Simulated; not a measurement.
Predict the output of the script below (unnamed code's Python interface).

Script `tae_c2h6b2.py`:
```python
'''Energy to split C2H6B2 into its atoms.'''

from collections import Counter

import dft


def energy_of(molecule, charge=0, unpaired=0):
    calc = molecule.calculation().basis(gaussian='cc-pVDZ').functional('hf')
    if charge:
        calc = calc.charge(charge)
    if unpaired:
        calc = calc.spin('collinear', total=unpaired)
    report = calc.run(threads=1).report
    if report['published_state_doubts']:
        print('  doubts:', report['published_state_doubts'])
    return report['free_energy_ev']

geometry_ang = [
    ('B', [-1.3626, 1.0701, -0.8705]),
    ('B', [-0.2534, 0.1843, -0.1559]),
    ('C', [0.6481, -1.1231, -0.0639]),
    ('C', [0.9076, -0.099, 0.9974]),
    ('H', [-1.9293, 0.7316, -1.8911]),
    ('H', [-1.7188, 2.1684, -0.4107]),
    ('H', [0.1472, -2.0353, 0.2447]),
    ('H', [1.5256, -1.1352, -0.8191]),
    ('H', [1.7436, 0.544, 0.9688]),
    ('H', [0.3752, -0.3569, 2.0034]),
]
mol = dft.Crystal.molecule()
for symbol, xyz in geometry_ang:
    mol = mol.atom(symbol, xyz)

# Hund ground states
unpaired = {'B': 1, 'C': 2, 'H': 1}
counts = Counter(site.symbol for site in mol.cartesian_sites)
atom_energy = {s: energy_of(dft.Crystal.molecule().atom(s, (0, 0, 0)), 0, unpaired[s]) for s in counts}
whole = energy_of(mol, 0, 0)
for s, e in atom_energy.items():
    print(f'{s:2s} x{counts[s]}  {e:14.5f} eV')
print(f'C2H6B2: {whole:.5f} eV')
split = sum(counts[s] * e for s, e in atom_energy.items()) - whole
print(f'atomisation energy (no zero-point term): {23.060548 * split:.1f} kcal/mol, {split / sum(counts.values()):.3f} eV an atom')
```

`python tae_c2h6b2.py` gives:
```text
B  x2      -667.49425 eV
C  x2     -1025.50311 eV
H  x6       -13.58606 eV
C2H6B2: -3495.93706 eV
atomisation energy (no zero-point term): 655.5 kcal/mol, 2.843 eV an atom
```

655.5 kcal/mol from the electronic energies, without the zero-point term.

Notes:
- Total energies depend on the basis set; only differences at equal settings carry meaning.
- The geometry is a force-field or estimated start, not a minimum of this method, and the basis set is short of its limit. All parts are taken at fixed geometry, without zero-point energy.
- Hartree-Fock leaves correlation out, so bond, atomisation and ionisation energies come out well too low.
- Timing: 1.4 s on 1 thread of Arm Neoverse V1, with other jobs on the host, peak memory 0.22 GiB.
